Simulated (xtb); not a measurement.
# GFN2-xTB run of BH2TeCl (SMILES ClB[TeH])

What is the adiabatic singlet–triplet gap of BH2TeCl at GFN2-xTB? 

The calculation is run with xtb 6.7.1.

3 further runs of the same task are left out: 3 set aside as unsound or not needed.

### Step 1. The system as given

The species is BH2TeCl (5 atoms), meant as a singlet with charge 0. As SMILES, `ClB[TeH]`. Geometry: a rough force-field guess. This is one conformer, not always the lowest. The run starts from this shape.

Bond lengths: Cl1–B2 1.853 Å, B2–Te3 2.185 Å, B2–H4 1.141 Å, Te3–H5 1.720 Å. Angles: Cl1–B2–Te3 118.8°, Cl1–B2–H4 125.0°, Te3–B2–H4 116.2°, B2–Te3–H5 91.3°.

### Step 2. A geometry optimisation at GFN2-xTB

xtb.inp reads:

```
$chrg 0
$spin 0
$end
```

struc.sdf reads:

```

     RDKit          3D

  5  4  0  0  0  0  0  0  0  0999 V2000
   -1.1557   -1.2494    1.3103 Cl  0  0  0  0  0  0  0  0  0  0  0  0
   -0.5249   -0.4181   -0.2211 B   0  0  0  0  0  0  0  0  0  0  0  0
    1.5949    0.0978   -0.3428 Te  0  0  0  0  0  2  0  0  0  0  0  0
   -1.1610   -0.1510   -1.1300 H   0  0  0  0  0  0  0  0  0  0  0  0
    1.2965    1.6471    0.3422 H   0  0  0  0  0  0  0  0  0  0  0  0
  2  1  1  0
  3  2  1  0
  4  2  1  0
  5  3  1  0
M  END
$$$$
```

Launch:

```sh
xtb --json --input xtb.inp --opt --gfn 2 -- struc.sdf | tee run.log
```

The log of the run:

```text
* xtb version 6.7.1
   ID    Z sym.   atoms
    1   17 Cl     1
    2    5 B      2
    3   52 Te     3
    4    1 H      4, 5

           -------------------------------------------------
          |                Calculation Setup                |
           -------------------------------------------------

          program call               : xtb --json --input xtb.inp --opt --gfn 2 -- struc.sdf
          coordinate file            : struc.sdf
          omp threads                :                     1

           -------------------------------------------------
          |                 G F N 2 - x T B                 |
           -------------------------------------------------

      * Hamiltonian:
        H0-scaling (s, p, d)           1.850000    2.230000    2.230000
        zeta-weighting                 0.500000
      * Dispersion:
        s8                             2.700000
        a1                             0.520000
        a2                             5.000000
        s9                             5.000000
      * Repulsion:
        kExp                           1.500000    1.000000
        rExp                           1.000000
      * Coulomb:
        alpha                          2.000000
        third order                    shell-resolved
        anisotropic                    true
        a3                             3.000000
        a5                             4.000000
        cn-shift                       1.200000
        cn-exp                         4.000000
        max-rad                        5.000000

          ...................................................
          :                      SETUP                      :
          :.................................................:
          :  # basis functions                  26          :
          :  # atomic orbitals                  24          :
          :  # shells                           10          :
          :  # electrons                        18          :
          :  max. iterations                   250          :
          :  Hamiltonian                  GFN2-xTB          :
          :  restarted?                      false          :
          :  GBSA solvation                  false          :
          :  PC potential                    false          :
          :  electronic temp.          300.0000000     K    :
          :  accuracy                    1.0000000          :
          :  -> integral cutoff          0.2500000E+02      :
          :  -> integral neglect         0.1000000E-07      :
          :  -> SCF convergence          0.1000000E-05 Eh   :
          :  -> wf. convergence          0.1000000E-03 e    :
          :  Broyden damping             0.4000000          :
          :  net charge                          0          :
          :  unpaired electrons                  0          :
          ...................................................

 iter      E             dE          RMSdq      gap      omega  full diag
   1     -9.5106747 -0.951067E+01  0.130E+01    4.00       0.0  T
   2     -6.7792796  0.273140E+01  0.259E+01    2.72       1.0  T
   3     -9.7429746 -0.296370E+01  0.829E+00    3.33       1.0  T
[... 14 lines of this table left out ...]
  18     -9.9206902  0.243977E-09  0.864E-04    1.54      51.8  T

   *** convergence criteria satisfied after 18 iterations ***

         #    Occupation            Energy/Eh            Energy/eV
      -------------------------------------------------------------
         1        2.0000           -1.0571520             -28.7666
       ...           ...                  ...                  ...
         3        2.0000           -0.5351807             -14.5630
         4        2.0000           -0.4886741             -13.2975
         5        2.0000           -0.4610902             -12.5469
[... 8 lines of this table left out ...]
        14                         -0.0010449              -0.0284
       ...                                ...                  ...
        24                          0.7422487              20.1976
      -------------------------------------------------------------
                  HL-Gap            0.0564510 Eh            1.5361 eV
             Fermi-level           -0.3296630 Eh           -8.9706 eV

 SCC (total)                   0 d,  0 h,  0 min,  0.006 sec
 SCC setup                      ...        0 min,  0.000 sec (  1.325%)
 Dispersion                     ...        0 min,  0.000 sec (  0.447%)
 classical contributions        ...        0 min,  0.000 sec (  0.227%)
 integral evaluation            ...        0 min,  0.001 sec ( 12.483%)
 iterations                     ...        0 min,  0.004 sec ( 63.887%)
 molecular gradient             ...        0 min,  0.001 sec ( 19.640%)
 printout                       ...        0 min,  0.000 sec (  1.774%)

[... 3 lines left out ...]
         :: total energy              -9.896433953386 Eh    ::
[... 39 lines left out ...]
          :   energy convergence         0.5000000E-05 Eh   :
          :   grad. convergence          0.1000000E-02 Eh/α :
[... 26 lines left out ...]
 * total energy  :    -9.8964340 Eh     change       -0.1629203E-09 Eh
[... 16 lines left out ...]
 * total energy  :    -9.9047046 Eh     change       -0.8270629E-02 Eh
[... 16 lines left out ...]
 * total energy  :    -9.9063441 Eh     change       -0.1639546E-02 Eh
[... 16 lines left out ...]
 * total energy  :    -9.9040173 Eh     change        0.2326812E-02 Eh
[... 16 lines left out ...]
 * total energy  :    -9.9082631 Eh     change       -0.4245783E-02 Eh
[... 16 lines left out ...]
 * total energy  :    -9.9085084 Eh     change       -0.2453269E-03 Eh
[... 16 lines left out ...]
 * total energy  :    -9.9085728 Eh     change       -0.6439625E-04 Eh
[... 16 lines left out ...]
 * total energy  :    -9.9085911 Eh     change       -0.1830172E-04 Eh
[... 16 lines left out ...]
 * total energy  :    -9.9086649 Eh     change       -0.7380805E-04 Eh
[... 16 lines left out ...]
 * total energy  :    -9.9087703 Eh     change       -0.1053992E-03 Eh
[... 16 lines left out ...]
 * total energy  :    -9.9089470 Eh     change       -0.1767176E-03 Eh
[... 16 lines left out ...]
 * total energy  :    -9.9092059 Eh     change       -0.2588333E-03 Eh
[... 16 lines left out ...]
 * total energy  :    -9.9095395 Eh     change       -0.3336072E-03 Eh
[... 16 lines left out ...]
 * total energy  :    -9.9099301 Eh     change       -0.3906230E-03 Eh
[... 16 lines left out ...]
 * total energy  :    -9.9103591 Eh     change       -0.4290276E-03 Eh
[... 16 lines left out ...]
 * total energy  :    -9.9108130 Eh     change       -0.4538470E-03 Eh
[... 16 lines left out ...]
 * total energy  :    -9.9112774 Eh     change       -0.4643746E-03 Eh
[... 16 lines left out ...]
 * total energy  :    -9.9139395 Eh     change       -0.2662157E-02 Eh
[... 16 lines left out ...]
 * total energy  :    -9.9139743 Eh     change       -0.3479494E-04 Eh
[... 16 lines left out ...]
 * total energy  :    -9.9091538 Eh     change        0.4820525E-02 Eh
[... 27 lines left out ...]
 * total energy  :    -9.9188139 Eh     change       -0.9660116E-02 Eh
[... 16 lines left out ...]
 * total energy  :    -9.9200434 Eh     change       -0.1229539E-02 Eh
[... 16 lines left out ...]
 * total energy  :    -9.9240871 Eh     change       -0.4043646E-02 Eh
[... 16 lines left out ...]
 * total energy  :    -9.9245883 Eh     change       -0.5012268E-03 Eh
[... 16 lines left out ...]
 * total energy  :    -9.9260128 Eh     change       -0.1424481E-02 Eh
[... 16 lines left out ...]
 * total energy  :    -9.9264418 Eh     change       -0.4290371E-03 Eh
[... 16 lines left out ...]
 * total energy  :    -9.9265790 Eh     change       -0.1371161E-03 Eh
[... 16 lines left out ...]
 * total energy  :    -9.9269568 Eh     change       -0.3778891E-03 Eh
[... 16 lines left out ...]
 * total energy  :    -9.9270028 Eh     change       -0.4595622E-04 Eh
[... 16 lines left out ...]
 * total energy  :    -9.9270165 Eh     change       -0.1373239E-04 Eh
[... 18 lines left out ...]
 * total energy  :    -9.9270171 Eh     change       -0.5955880E-06 Eh
[... 4 lines left out ...]
   *** GEOMETRY OPTIMIZATION CONVERGED AFTER 31 ITERATIONS ***
[... 2 lines left out ...]
 total energy gain   :        -0.0305832 Eh      -19.1912 kcal/mol
[... 15 lines left out ...]
 final structure:
[... 33 lines left out ...]
          |                Final Singlepoint                |
[... 18 lines left out ...]
          :  -> SCF convergence          0.1000000E-05 Eh   :
          :  -> wf. convergence          0.1000000E-03 e    :
[... 5 lines left out ...]
 iter      E             dE          RMSdq      gap      omega  full diag
   1     -9.9593713 -0.995937E+01  0.103E-04    3.40       0.0  T
   2     -9.9593713  0.285816E-10  0.918E-05    3.40     487.1  T
   3     -9.9593713 -0.268905E-10  0.785E-05    3.40     569.6  T

   *** convergence criteria satisfied after 3 iterations ***

         #    Occupation            Energy/Eh            Energy/eV
      -------------------------------------------------------------
         1        2.0000           -1.0535235             -28.6678
       ...           ...                  ...                  ...
         3        2.0000           -0.5298665             -14.4184
         4        2.0000           -0.4886176             -13.2960
         5        2.0000           -0.4604212             -12.5287
[... 8 lines of this table left out ...]
        14                         -0.0159369              -0.4337
       ...                                ...                  ...
        24                          0.8478156              23.0702
      -------------------------------------------------------------
                  HL-Gap            0.1250176 Eh            3.4019 eV
             Fermi-level           -0.3180942 Eh           -8.6558 eV

 SCC (total)                   0 d,  0 h,  0 min,  0.003 sec
 SCC setup                      ...        0 min,  0.000 sec (  2.189%)
 Dispersion                     ...        0 min,  0.000 sec (  0.689%)
 classical contributions        ...        0 min,  0.000 sec (  0.265%)
 integral evaluation            ...        0 min,  0.001 sec ( 26.841%)
 iterations                     ...        0 min,  0.001 sec ( 23.622%)
 molecular gradient             ...        0 min,  0.001 sec ( 42.601%)
 printout                       ...        0 min,  0.000 sec (  3.325%)

         :::::::::::::::::::::::::::::::::::::::::::::::::::::
         ::                     SUMMARY                     ::
         :::::::::::::::::::::::::::::::::::::::::::::::::::::
         :: total energy              -9.927017123744 Eh    ::
         :: gradient norm              0.000201232981 Eh/a0 ::
         :: HOMO-LUMO gap              3.401902335306 eV    ::
         ::.................................................::
         :: SCC energy                -9.959371153305 Eh    ::
         :: -> isotropic ES            0.027684446080 Eh    ::
         :: -> anisotropic ES         -0.001736085245 Eh    ::
         :: -> anisotropic XC         -0.001870620191 Eh    ::
         :: -> dispersion             -0.003019316297 Eh    ::
         :: repulsion energy           0.032354029561 Eh    ::
         :: add. restraining           0.000000000000 Eh    ::
         :: total charge               0.000000000000 e     ::
         :::::::::::::::::::::::::::::::::::::::::::::::::::::

           -------------------------------------------------
          |                Property Printout                |
           -------------------------------------------------

    * Orbital Energies and Occupations

         #    Occupation            Energy/Eh            Energy/eV
      -------------------------------------------------------------
         1        2.0000           -1.0535235             -28.6678
         2        2.0000           -0.8297191             -22.5778
         3        2.0000           -0.5298665             -14.4184
[... 16 lines of this table left out ...]
        20                          0.0766043               2.0845
       ...                                ...                  ...
        24                          0.8478156              23.0702
      -------------------------------------------------------------
                  HL-Gap            0.1250176 Eh            3.4019 eV
             Fermi-level           -0.3180942 Eh           -8.6558 eV

     #   Z          covCN         q      C6AA      α(0)
     1  17 Cl       0.917    -0.241   106.776    15.808
     2   5 B        2.722     0.294    17.095     6.929
     3  52 Te       2.005    -0.000   421.470    37.944
     4   1 H        0.940    -0.092     5.274     3.590
     5   1 H        0.952     0.039     2.455     2.449

 Mol. C6AA /au·bohr⁶  :       1501.934799
 Mol. C8AA /au·bohr⁸  :      97566.556941
 Mol. α(0) /au        :         66.720469

Wiberg/Mayer (AO) data.
largest (>0.10) Wiberg bond orders for each atom

 ---------------------------------------------------------------------------
     #   Z sym  total        # sym  WBO       # sym  WBO       # sym  WBO
 ---------------------------------------------------------------------------
     1  17 Cl   1.215 --     2 B    1.145
     2   5 B    3.403 --     3 Te   1.247     1 Cl   1.145     4 H    0.995
     3  52 Te   2.259 --     2 B    1.247     5 H    0.974
     4   1 H    0.992 --     2 B    0.995
     5   1 H    0.998 --     3 Te   0.974
 ---------------------------------------------------------------------------

molecular dipole:
                 x           y           z       tot (Debye)
 q only:        0.511       0.714       0.220
   full:       -0.056       0.272      -0.039       0.712
molecular quadrupole (traceless):
                xx          xy          yy          xz          yz          zz
 q only:        0.575      -1.590      -2.223      -0.618      -0.631       1.648
  q+dip:       -1.573      -2.770      -0.322      -2.043      -1.234       1.894
   full:       -1.440      -1.978       0.002      -1.718      -0.885       1.437

           -------------------------------------------------
          |                Geometry Summary                 |
           -------------------------------------------------

      molecular mass/u    :      175.8829736
   center of mass at/Å    :        0.7786459      -0.4072833       0.3848300
  moments of inertia/u·Å² :        0.1479559E+02   0.3202569E+03   0.3350525E+03
rotational constants/cm⁻¹ :        0.1139369E+01   0.5263784E-01   0.5031341E-01

 * 4 selected distances

     #   Z          #   Z                                           value/Å
     1  17 Cl       2   5 B                                       1.7045107
     2   5 B        3  52 Te                                      2.1121643 (max)
     2   5 B        4   1 H                                       1.1684788 (min)
     3  52 Te       5   1 H                                       1.6403584

 * 4 distinct bonds (by element types)

   Z      Z             #   av. dist./Å        max./Å        min./Å
   1 H    5 B           1     1.1684788     1.1684788     1.1684788
   5 B   17 Cl          1     1.7045107     1.7045107     1.7045107
   1 H   52 Te          1     1.6403584     1.6403584     1.6403584
   5 B   52 Te          1     2.1121643     2.1121643     2.1121643

optimized geometry written to: xtbopt.sdf

           -------------------------------------------------
          | TOTAL ENERGY               -9.927017123744 Eh   |
          | GRADIENT NORM               0.000201232981 Eh/α |
          | HOMO-LUMO GAP               3.401902335306 eV   |
           -------------------------------------------------

------------------------------------------------------------------------
------------------------------------------------------------------------
 total:
 * wall-time:     0 d,  0 h,  0 min,  0.141 sec
 *  cpu-time:     0 d,  0 h,  0 min,  0.141 sec
 * ratio c/w:     1.000 speedup
 SCF:
 * wall-time:     0 d,  0 h,  0 min,  0.006 sec
 *  cpu-time:     0 d,  0 h,  0 min,  0.006 sec
 * ratio c/w:     1.000 speedup
 ANC optimizer:
 * wall-time:     0 d,  0 h,  0 min,  0.123 sec
 *  cpu-time:     0 d,  0 h,  0 min,  0.123 sec
 * ratio c/w:     1.000 speedup
```

Standard error:

```text
normal termination of xtb
```

Run time: 0.17 s. Hardware: 1 thread of Intel Xeon Platinum 8259CL at 2.50GHz (Skylake/Cascade Lake), shared host.

Steps, from the record of the run:

| step | energy from the first frame kept (eV) |
| --- | --- |
| 0 | 0.0000 |
| 2 | -0.2697 |
| 4 | -0.3219 |
| 6 | -0.3303 |
| 8 | -0.3328 |
| 10 | -0.3405 |
| 12 | -0.3566 |
| 14 | -0.3789 |
| 16 | -0.4039 |
| 18 | -0.4773 |
| 20 | -0.6090 |
| 22 | -0.7525 |
| 24 | -0.8049 |
| 26 | -0.8203 |
| 28 | -0.8318 |
| 30 | -0.8322 |

After the run. Bond lengths: Cl1–B2 1.705 Å, B2–Te3 2.112 Å, B2–H4 1.168 Å, Te3–H5 1.640 Å. Angles: Cl1–B2–Te3 119.2°, Cl1–B2–H4 118.1°, Te3–B2–H4 122.7°, B2–Te3–H5 94.0°.

(Part 1 of 2 ends here.)
